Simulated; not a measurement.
# VH: the cost of one run

Program: an electronic-structure code. Level of theory: DFT PBE, scalar-relativistic, plane waves, PAW. These are calculated values, not measurements.

1 further run of the same task is left out (set aside as unsound or not needed).

### 1 The system as given

The structure is tetragonal, space group I4/mmm (No. 139). Conventional cell: a = 3.214 Å, b = 3.214 Å, c = 3.928 Å, α = 90.00°, β = 90.00°, γ = 90.00°. Nb (site symmetry 4/mmm) has 2 H at 1.96 Å as nearest neighbours. Around H (site symmetry 4/mmm) lie 2 Nb at 1.96 Å.

Coordinates:

```cif
data_structure
_symmetry_space_group_name_H-M 'I4/mmm'
_symmetry_Int_Tables_number 139
_cell_length_a 3.2139
_cell_length_b 3.2139
_cell_length_c 3.9285
_cell_angle_alpha 90.000
_cell_angle_beta 90.000
_cell_angle_gamma 90.000
_cell_volume 40.58
loop_
_atom_site_label
_atom_site_type_symbol
_atom_site_symmetry_multiplicity
_atom_site_Wyckoff_symbol
_atom_site_fract_x
_atom_site_fract_y
_atom_site_fract_z
_atom_site_occupancy
Nb1 Nb 2 a 0.00000 0.00000 0.00000 1
H1 H 2 b 0.00000 0.00000 0.50000 1
```

It goes back to an entry of the Materials Project, which need not be the stable form.

This cell was relaxed beforehand with the same method: volume 10.14 Å³/atom, gap on the mesh none (metal).

### 2 Nb → V: the starting cell

The start of VH: fractional positions of relaxed NbH, cell scaled by 0.964, a guess from tabulated radii. Atoms that may carry a moment start with parallel spins.

### 3 Probe: one point at the start (VH)

input.yaml

```yaml
crystal:
  lattice:
    - [-1.5489672755, 1.5489672755, 1.8933647059]
    - [1.5489672755, -1.5489672755, 1.8933647059]
    - [1.5489672755, 1.5489672755, -1.8933647059]
  atoms:
    - { symbol: V, position: [0.0, 0.0, 0.0], spin: 2.0 }
    - { symbol: H, position: [0.5, 0.5, 0.0] }
basis:
  ecutwfc: 420
kpoints:
  mp_grid: { grid: [8, 8, 8] }
hamiltonian:
  xc: pbe
scf:
  occupations: { method: gaussian, width: 0.1 }
  lower_state_search: "off"
output:
  forces: true
  stress: true
  eigenvalues: true
  populations: true
magnetization:
  spin_polarized: true
```

**Question.** How long does this run take on 1 thread of an Arm CPU, shared host, and how much memory does it need?

About 6.7 s, with a peak of 0.33 GiB.
